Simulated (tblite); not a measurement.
# C4H8PSi (SMILES [CH2]CC#C[SiH2]P): a chain of runs

Wanted: a single-point energy (GFN2-xTB), then a single-point energy (GFN2-xTB), then the energy (GFN2-xTB), then the energy (GFN2-xTB), then the energy (GFN2-xTB), then a single-point energy (GFN2-xTB), then the energy (GFN2-xTB) of C4H8PSi. The setting varied is the dielectric constant. 

Program for the calculation: tblite 0.8.0.

2 further runs of the same task are left out: 2 set aside as unsound or not needed.

## 1. The molecule

The species is C4H8PSi (14 atoms), meant as a doublet with charge 0. SMILES: `[CH2]CC#C[SiH2]P`. The coordinates come from a GFN2-xTB relaxation. This is one conformer, not always the lowest.

Bond lengths: C1–C2 1.479 Å, C2–C3 1.459 Å, C3–C4 1.208 Å, C4–Si5 1.845 Å, Si5–P6 2.250 Å, C1–H7 1.073 Å, C1–H8 1.073 Å, C2–H9 1.094 Å, C2–H10 1.094 Å, Si5–H11 1.466 Å, Si5–H12 1.466 Å, P6–H13 1.382 Å, P6–H14 1.383 Å. Some angles: C1–C2–C3 105.9°, C2–C3–C4 176.0°, C3–C4–Si5 177.4°, C4–Si5–P6 111.1°, C1–C2–H9 111.9°, C1–C2–H10 111.9°, C3–C2–H9 108.9°, C3–C2–H10 108.8°, C2–C1–H7 119.8°, C2–C1–H8 119.8°.

## 2. The energy at GFN2-xTB (ddCOSMO ε = 1.5) (run 1)

File calc.py:

```python
"""GFN2-xTB single point"""
import json
import numpy as np
from tblite.interface import Calculator

symbols = ["C", "C", "C", "C", "Si", "P", "H", "H", "H", "H", "H", "H", "H", "H"]
numbers = np.array([6, 6, 6, 6, 14, 15, 1, 1, 1, 1, 1, 1, 1, 1])
positions = np.array([  # bohr
    [2.623091, -1.981453, 3.697740],
    [3.815716, 0.040213, 2.182105],
    [1.943016, 0.772955, 0.295988],
    [0.295459, 1.271011, -1.204190],
    [-2.306619, 1.909927, -3.436486],
    [-5.647503, -0.599327, -2.650719],
    [2.613416, -3.887866, 3.004967],
    [1.347299, -1.497835, 5.197408],
    [4.287789, 1.690228, 3.334573],
    [5.514183, -0.626331, 1.210804],
    [-1.449269, 1.362190, -6.014148],
    [-3.142407, 4.534133, -3.134999],
    [-5.641475, -0.191448, -0.070884],
    [-4.252734, -2.796379, -2.412141],
])

calculator = Calculator("GFN2-xTB", numbers, positions, charge=0, uhf=1)
calculator.add("ddX-solvation", 1.5, "cosmo")
result = calculator.singlepoint()

print(f"Total energy: {result.get('energy'):.8f} Eh")
eps = np.atleast_2d(result.get("orbital-energies")) * 27.211386
occ = np.atleast_2d(result.get("orbital-occupations"))
filled = occ.sum(axis=0) if eps.shape[0] == 1 else occ[0]
homo = np.nonzero(filled > 0.5)[0].max()
print(f"HOMO {eps[0, homo]:.4f} eV")
if homo + 1 < eps.shape[1]:
    print(f"LUMO {eps[0, homo + 1]:.4f} eV, gap {eps[0, homo + 1] - eps[0, homo]:.4f} eV")
mu = result.get("dipole") * 2.541746
print(f"|mu|: {np.linalg.norm(mu):.4f} D, components " + " ".join(f"{c:.4f}" for c in mu))
q = result.get("charges")
print("Charges:", " ".join(f"{s}{i + 1}={c:+.4f}" for i, (s, c) in enumerate(zip(symbols, q))))
out = {k: np.asarray(result.get(k)).tolist() for k in ("energy", "gradient", "charges", "dipole", "orbital-energies", "orbital-occupations")}
out.update(symbols=symbols, positions=(positions * 0.529177210903).tolist())
json.dump(out, open("results.json", "w"))
```

Run with:

```
$ python calc.py
```

Output:

```text
------------------------------------------------------------
  cycle        total energy    energy error   density error
------------------------------------------------------------
      1     -16.59796824641  -1.6877675E+01   2.4092701E-01
      2     -16.71937221881  -1.2140397E-01   1.2798022E-01
      3     -16.72603936187  -6.6671431E-03   8.0221929E-02
      4     -16.71991083315   6.1285287E-03   3.7225467E-02
      5     -16.73079968598  -1.0888853E-02   2.1864609E-02
      6     -16.73083449390  -3.4807925E-05   1.8347442E-02
      7     -16.73189560314  -1.0611092E-03   7.3568166E-03
      8     -16.73195882114  -6.3218005E-05   1.4707852E-03
      9     -16.73196293482  -4.1136789E-06   6.5688889E-04
     10     -16.73196300421  -6.9391398E-08   4.5646830E-04
     11     -16.73196349239  -4.8817912E-07   5.4448431E-05
     12     -16.73196350681  -1.4417555E-08   3.0493097E-05
     13     -16.73196350537   1.4453185E-09   2.0704667E-05
     14     -16.73196350732  -1.9585187E-09   3.4000348E-06
------------------------------------------------------------

 total:                                   0.413 sec
Total energy: -16.73196351 Eh
HOMO -8.7822 eV
LUMO -5.9846 eV, gap 2.7975 eV
|mu|: 2.4880 D, components 2.2895 0.4424 0.8675
Charges: C1=-0.0983 C2=-0.0274 C3=-0.0096 C4=-0.1393 Si5=+0.4816 P6=-0.3217 H7=+0.0367 H8=+0.0368 H9=+0.0662 H10=+0.0663 H11=-0.0712 H12=-0.0708 H13=+0.0254 H14=+0.0255
```

Wall time 0.64 s (1 thread of Arm Neoverse N1, shared host).

## 3. The energy at GFN2-xTB (ddCOSMO ε = 2) (run 2)

File job.py:

```python
import json
import numpy as np
from tblite.interface import Calculator

symbols = ["C", "C", "C", "C", "Si", "P", "H", "H", "H", "H", "H", "H", "H", "H"]
numbers = np.array([6, 6, 6, 6, 14, 15, 1, 1, 1, 1, 1, 1, 1, 1])
positions = np.array([  # bohr
    [2.623091, -1.981453, 3.697740],
    [3.815716, 0.040213, 2.182105],
    [1.943016, 0.772955, 0.295988],
    [0.295459, 1.271011, -1.204190],
    [-2.306619, 1.909927, -3.436486],
    [-5.647503, -0.599327, -2.650719],
    [2.613416, -3.887866, 3.004967],
    [1.347299, -1.497835, 5.197408],
    [4.287789, 1.690228, 3.334573],
    [5.514183, -0.626331, 1.210804],
    [-1.449269, 1.362190, -6.014148],
    [-3.142407, 4.534133, -3.134999],
    [-5.641475, -0.191448, -0.070884],
    [-4.252734, -2.796379, -2.412141],
])

tb = Calculator("GFN2-xTB", numbers, positions, charge=0, uhf=1)
tb.add("ddX-solvation", 2, "cosmo")
res = tb.singlepoint()

print(f"Energy: {res.get('energy'):.8f} Eh")
eps = np.atleast_2d(res.get("orbital-energies")) * 27.211386
occ = np.atleast_2d(res.get("orbital-occupations"))
filled = occ.sum(axis=0) if eps.shape[0] == 1 else occ[0]
homo = np.nonzero(filled > 0.5)[0].max()
print("  MO   occupation   energy/eV")
for i in range(max(0, homo - 4), min(eps.shape[1], homo + 5)):
    print(f"{i + 1:4d} {filled[i]:10.4f} {eps[0, i]:12.4f}")
mu = res.get("dipole") * 2.541746
print(f"dipole: {np.linalg.norm(mu):.4f} D, components " + " ".join(f"{c:.4f}" for c in mu))
q = res.get("charges")
print("Charges:", " ".join(f"{s}{i + 1}={c:+.4f}" for i, (s, c) in enumerate(zip(symbols, q))))
out = {k: np.asarray(res.get(k)).tolist() for k in ("energy", "gradient", "charges", "dipole", "orbital-energies", "orbital-occupations")}
out.update(symbols=symbols, positions=(positions * 0.529177210903).tolist())
json.dump(out, open("results.json", "w"))
```

Run with:

```
$ python job.py
```

Output:

```text
------------------------------------------------------------
  cycle        total energy    energy error   density error
------------------------------------------------------------
      1     -16.59965003101  -1.6879357E+01   2.4092701E-01
      2     -16.72032319251  -1.2067316E-01   1.2788170E-01
      3     -16.72594291806  -5.6197256E-03   8.0714262E-02
      4     -16.71831848978   7.6244283E-03   4.0425828E-02
      5     -16.73144412677  -1.3125637E-02   2.3474419E-02
      6     -16.73125474433   1.8938244E-04   1.9616937E-02
      7     -16.73242456090  -1.1698166E-03   8.0431550E-03
      8     -16.73249553986  -7.0978962E-05   1.6919210E-03
      9     -16.73250146887  -5.9290079E-06   7.1632045E-04
     10     -16.73250155073  -8.1856154E-08   4.7463192E-04
     11     -16.73250215035  -5.9962068E-07   4.8898082E-05
     12     -16.73250215576  -5.4156004E-09   4.3739767E-05
     13     -16.73250215612  -3.5819880E-10   1.9070528E-05
------------------------------------------------------------

 total:                                   0.387 sec
Energy: -16.73250216 Eh
  MO   occupation   energy/eV
  13     2.0000     -11.7078
  14     2.0000     -11.3820
  15     2.0000     -11.1728
  16     2.0000     -10.3243
  17     1.0000      -8.7710
  18     0.0000      -5.9972
  19     0.0000      -5.9416
  20     0.0000      -5.4926
  21     0.0000      -5.0843
dipole: 2.6333 D, components 2.4295 0.5049 0.8813
Charges: C1=-0.0982 C2=-0.0280 C3=-0.0088 C4=-0.1382 Si5=+0.4858 P6=-0.3378 H7=+0.0365 H8=+0.0366 H9=+0.0686 H10=+0.0687 H11=-0.0668 H12=-0.0663 H13=+0.0240 H14=+0.0240
```

Run time: 0.62 s. Hardware: 1 thread of Arm Neoverse N1, shared host.

## 4. The energy at GFN2-xTB (ddCOSMO ε = 4) (run 3)

Edit job.py of step 3 so:

```diff
@@ -23,9 +23,9 @@
 
-tb = Calculator("GFN2-xTB", numbers, positions, charge=0, uhf=1)
-tb.add("ddX-solvation", 2, "cosmo")
-res = tb.singlepoint()
+calc = Calculator("GFN2-xTB", numbers, positions, charge=0, uhf=1)
+calc.add("ddX-solvation", 4, "cosmo")
+wfn = calc.singlepoint()
 
-print(f"Energy: {res.get('energy'):.8f} Eh")
-eps = np.atleast_2d(res.get("orbital-energies")) * 27.211386
-occ = np.atleast_2d(res.get("orbital-occupations"))
+print(f"Total energy: {wfn.get('energy') * 27.211386:.8f} eV")
+eps = np.atleast_2d(wfn.get("orbital-energies")) * 27.211386
+occ = np.atleast_2d(wfn.get("orbital-occupations"))
 filled = occ.sum(axis=0) if eps.shape[0] == 1 else occ[0]
@@ -35,7 +35,7 @@
     print(f"{i + 1:4d} {filled[i]:10.4f} {eps[0, i]:12.4f}")
-mu = res.get("dipole") * 2.541746
+mu = wfn.get("dipole") * 2.541746
 print(f"dipole: {np.linalg.norm(mu):.4f} D, components " + " ".join(f"{c:.4f}" for c in mu))
-q = res.get("charges")
+q = wfn.get("charges")
 print("Charges:", " ".join(f"{s}{i + 1}={c:+.4f}" for i, (s, c) in enumerate(zip(symbols, q))))
-out = {k: np.asarray(res.get(k)).tolist() for k in ("energy", "gradient", "charges", "dipole", "orbital-energies", "orbital-occupations")}
+out = {k: np.asarray(wfn.get(k)).tolist() for k in ("energy", "gradient", "charges", "dipole", "orbital-energies", "orbital-occupations")}
 out.update(symbols=symbols, positions=(positions * 0.529177210903).tolist())
```

Run with:

```
$ python job.py
```

Output:

```text
------------------------------------------------------------
  cycle        total energy    energy error   density error
------------------------------------------------------------
      1     -16.60263987030  -1.6882347E+01   2.4092701E-01
      2     -16.72191026169  -1.1927039E-01   1.2799736E-01
      3     -16.72573185571  -3.8215940E-03   8.2064204E-02
      4     -16.71648364183   9.2482139E-03   4.5994078E-02
      5     -16.73270208990  -1.6218448E-02   2.7367806E-02
      6     -16.73212882505   5.7326485E-04   2.2713862E-02
      7     -16.73359428659  -1.4654615E-03   9.7991830E-03
      8     -16.73368678978  -9.2503184E-05   2.4110592E-03
      9     -16.73369893743  -1.2147656E-05   9.9081510E-04
     10     -16.73369941703  -4.7960091E-07   5.0192383E-04
     11     -16.73370021155  -7.9451381E-07   1.1200089E-04
     12     -16.73370020310   8.4501259E-09   9.4892339E-05
     13     -16.73370021507  -1.1970144E-08   1.7887103E-05
------------------------------------------------------------

 total:                                   0.390 sec
Total energy: -455.34717576 eV
  MO   occupation   energy/eV
  13     2.0000     -11.7581
  14     2.0000     -11.3768
  15     2.0000     -11.1474
  16     2.0000     -10.4008
  17     1.0000      -8.7463
  18     0.0000      -6.0306
  19     0.0000      -5.9588
  20     0.0000      -5.6177
  21     0.0000      -5.1175
dipole: 2.9724 D, components 2.7539 0.6570 0.9052
Charges: C1=-0.0978 C2=-0.0293 C3=-0.0066 C4=-0.1353 Si5=+0.4947 P6=-0.3742 H7=+0.0358 H8=+0.0359 H9=+0.0738 H10=+0.0740 H11=-0.0556 H12=-0.0551 H13=+0.0199 H14=+0.0198
```

Run time: 0.62 s. Hardware: 1 thread of Arm Neoverse N1, shared host.

Runs 4 to 6 aren't shown in full; the table further down has their settings and results.

## 5. A single-point energy at GFN2-xTB (ddCOSMO ε = 80) (run 7)

File script.py:

```python
import json
import numpy as np
from tblite.interface import Calculator

symbols = ["C", "C", "C", "C", "Si", "P", "H", "H", "H", "H", "H", "H", "H", "H"]
numbers = np.array([6, 6, 6, 6, 14, 15, 1, 1, 1, 1, 1, 1, 1, 1])
positions = np.array([  # bohr
    [2.623091, -1.981453, 3.697740],
    [3.815716, 0.040213, 2.182105],
    [1.943016, 0.772955, 0.295988],
    [0.295459, 1.271011, -1.204190],
    [-2.306619, 1.909927, -3.436486],
    [-5.647503, -0.599327, -2.650719],
    [2.613416, -3.887866, 3.004967],
    [1.347299, -1.497835, 5.197408],
    [4.287789, 1.690228, 3.334573],
    [5.514183, -0.626331, 1.210804],
    [-1.449269, 1.362190, -6.014148],
    [-3.142407, 4.534133, -3.134999],
    [-5.641475, -0.191448, -0.070884],
    [-4.252734, -2.796379, -2.412141],
])

tb = Calculator("GFN2-xTB", numbers, positions, charge=0, uhf=1)
tb.add("ddX-solvation", 80, "cosmo")
res = tb.singlepoint()

print(f"Energy: {res.get('energy'):.8f} Eh")
eps = np.atleast_2d(res.get("orbital-energies")) * 27.211386
occ = np.atleast_2d(res.get("orbital-occupations"))
filled = occ.sum(axis=0) if eps.shape[0] == 1 else occ[0]
homo = np.nonzero(filled > 0.5)[0].max()
print("  MO   occupation   energy/eV")
for i in range(max(0, homo - 4), min(eps.shape[1], homo + 5)):
    print(f"{i + 1:4d} {filled[i]:10.4f} {eps[0, i]:12.4f}")
mu = res.get("dipole") * 2.541746
print(f"dipole: {np.linalg.norm(mu):.4f} D, components " + " ".join(f"{c:.4f}" for c in mu))
q = res.get("charges")
print("Charges:", " ".join(f"{s}{i + 1}={c:+.4f}" for i, (s, c) in enumerate(zip(symbols, q))))
out = {k: np.asarray(res.get(k)).tolist() for k in ("energy", "gradient", "charges", "dipole", "orbital-energies", "orbital-occupations")}
out.update(symbols=symbols, positions=(positions * 0.529177210903).tolist())
json.dump(out, open("results.json", "w"))
```

Run with:

```
$ python script.py
```

Output:

```text
------------------------------------------------------------
  cycle        total energy    energy error   density error
------------------------------------------------------------
      1     -16.60616825206  -1.6885875E+01   2.4092701E-01
      2     -16.72367567422  -1.1750742E-01   1.2860337E-01
      3     -16.72552156854  -1.8458943E-03   8.4539352E-02
      4     -16.71652146387   9.0001047E-03   5.2685108E-02
      5     -16.73458793525  -1.8066471E-02   3.4079967E-02
      6     -16.73356316424   1.0247710E-03   2.8415962E-02
      7     -16.73563650366  -2.0733394E-03   1.3407941E-02
      8     -16.73578911864  -1.5261497E-04   4.2099081E-03
      9     -16.73582095045  -3.1831816E-05   1.9014399E-03
     10     -16.73582369556  -2.7451105E-06   7.2535625E-04
     11     -16.73582516943  -1.4738636E-06   3.7612356E-04
     12     -16.73582519376  -2.4329875E-08   2.5434002E-04
     13     -16.73582530100  -1.0724069E-07   4.2887039E-05
     14     -16.73582530741  -6.4158705E-09   1.0831144E-05
------------------------------------------------------------

 total:                                   0.414 sec
Energy: -16.73582531 Eh
  MO   occupation   energy/eV
  13     2.0000     -11.8123
  14     2.0000     -11.3665
  15     2.0000     -11.1008
  16     2.0000     -10.5524
  17     1.0000      -8.7048
  18     0.0000      -6.1044
  19     0.0000      -6.0224
  20     0.0000      -5.8406
  21     0.0000      -5.1849
dipole: 3.6016 D, components 3.3467 0.9611 0.9203
Charges: C1=-0.0967 C2=-0.0313 C3=-0.0015 C4=-0.1295 Si5=+0.5095 P6=-0.4396 H7=+0.0344 H8=+0.0345 H9=+0.0827 H10=+0.0829 H11=-0.0327 H12=-0.0320 H13=+0.0099 H14=+0.0095
```

Wall time 0.65 s (1 thread of Arm Neoverse N1, shared host).

## 6. Overview of the runs

```tsv
run	level	dielectric constant	energy (Eh)	dipole moment (D)	HOMO energy (eV)	LUMO energy (eV)	wall time
1	GFN2-xTB (ddCOSMO ε = 1.5)	1.5	-16.731964	2.49	-8.78	-5.98	0.64 s
2	GFN2-xTB (ddCOSMO ε = 2)	2	-16.732502	2.63	-8.77	-6.00	0.62 s
3	GFN2-xTB (ddCOSMO ε = 4)	4	-16.733700	2.97	-8.75	-6.03	0.62 s
4	GFN2-xTB (ddCOSMO ε = 8)	8	-16.734625	3.24	-8.73	-6.06	0.64 s
5	GFN2-xTB (ddCOSMO ε = 20)	20	-16.735372	3.47	-8.71	-6.09	0.64 s
6	GFN2-xTB (ddCOSMO ε = 40)	40	-16.735667	3.55	-8.71	-6.10	0.64 s
7	GFN2-xTB (ddCOSMO ε = 80)	80	-16.735825	3.60	-8.70	-6.10	0.65 s
```

## 7. Outcome

| quantity | value |
| --- | --- |
| run 7, GFN2-xTB: total energy | -16.73583 Eh |
| run 7, GFN2-xTB: dipole moment | 3.60 D |
| run 7, GFN2-xTB: HOMO energy (as the program lists it) | -8.70 eV |
| run 7, GFN2-xTB: LUMO energy (as the program lists it) | -6.10 eV |
| run 7, GFN2-xTB: largest force on an atom | 0.443 eV/Å |

What this shows: Over the runs the total energy spans 0.105 eV. All runs together took 4.5 s, the longest 0.65 s.
